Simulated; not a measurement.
# TaB2Mo: from a guess to a relaxed structure

Aim: relax a trial structure of TaB2Mo and see where it ends.

Program: an electronic-structure code. Level of theory: DFT PBE, scalar-relativistic, plane waves, PAW. These are calculated values, not measurements.

## 1. The structure to begin with

The structure is hexagonal, space group P-6m2 (No. 187). Conventional cell: a = 4.268 Å, b = 4.268 Å, c = 3.434 Å, α = 90.00°, β = 90.00°, γ = 120.00°. Ta (site symmetry -6m2) has 3 Mo at 2.46 Å and 6 B at 2.56 Å in its first shell of neighbours. B (site symmetry 3m) is surrounded by 1 B at 1.35 Å. Mo (site symmetry -6m2) is surrounded by 3 Ta at 2.46 Å and 6 B at 2.56 Å.

Structure file:

```
Ta B Mo
1.0
     4.26837    0.00000    0.00000
    -2.13418    3.69651    0.00000
     0.00000    0.00000    3.43417
Ta B Mo
1 2 1
Direct
  0.33333 0.66667 0.50000
  0.66667 0.33333 0.69645
  0.66667 0.33333 0.30355
  0.00000 0.00000 0.50000
```

A structure generator made this guess: random cell by space group and Wyckoff sites (P-6m2, No. 187). The dimensions are guesses.

## 2. The guess as it stands, on a coarse mesh

The input, input.yaml:

```yaml
crystal:
  lattice:
    - [4.26836606, 0.0, 0.0]
    - [-2.13418303, 3.69651344, 0.0]
    - [0.0, 0.0, 3.43416924]
  atoms:
    - { symbol: Ta, position: [0.33333333, 0.66666667, 0.5] }
    - { symbol: B, position: [0.66666667, 0.33333333, 0.69644913] }
    - { symbol: B, position: [0.66666667, 0.33333333, 0.30355087] }
    - { symbol: Mo, position: [0.0, 0.0, 0.5] }
basis:
  ecutwfc: 420
kpoints:
  mp_grid: { grid: [6, 6, 6] }
hamiltonian:
  xc: pbe
scf:
  occupations: { method: gaussian, width: 0.1 }
  lower_state_search: "off"
output:
  forces: true
  stress: true
  eigenvalues: true
```

Started as:

```console
$ dft run input.yaml --threads 1 --pin off --max-ram 2560MiB --backend cpu --events-out ev --progress --plain --runs-dir out
```

The program printed (excerpt; [...] marks lines left out):

```text
[...]
SCF converged after 6 iterations
Free energy (F): -15194.243188 eV
[...]
E sigma→0 (E₀):  -15194.229908 eV
Entropy (-TS):   -0.026561 eV (-6.640 meV/atom)
Fermi energy:    14.630251 eV
[...]
--- Forces (eV/Å), atoms counted from 1 ---
  atom   1  Ta     0.00000000    -0.00000000     0.00000000
  atom   2  B      0.00000000     0.00000000    12.14259231
  atom   3  B      0.00000000     0.00000000   -12.14259231
  atom   4  Mo     0.00000000     0.00000000     0.00000000
[...]
--- Stress (GPa, compression-positive) ---
       15.234776       0.000000       0.000000
        0.000000      15.234776       0.000000
        0.000000       0.000000      12.188753
  P = ⅓ Tr σ = 14.2194 GPa (142.194 kbar)
--- Band table (eV; the first three rows and the last of 28) ---
  k-point 0: bands = ["-53.0813", "-45.7766", "-20.7120", "-20.7120", "-20.0001", "-19.4904", "-19.0800", "-19.0800", "2.8543", "9.3715", "9.3715", "9.4723", "13.8645", "13.9738", "13.9738", "14.6847", "14.6847", "14.9796", "16.1136", "16.4651", "16.6025"]
[...]
```


From the probe: pressure 14.2 GPa, largest force 12.14 eV/Å, gap on this mesh none (metal). A cheap, loose relaxation comes first.

(Continued in part 2 of 3.)

Wall time of the runs with 4 atoms in the input, where recorded: PBE single point (2 runs), 3 to 18 s each; PBE cell relaxation (2 runs), 27 to 90 s each. They ran on one thread of Arm Neoverse V1. Each time covers all that its run computed. The hosts were shared with other jobs. The program was a development build.
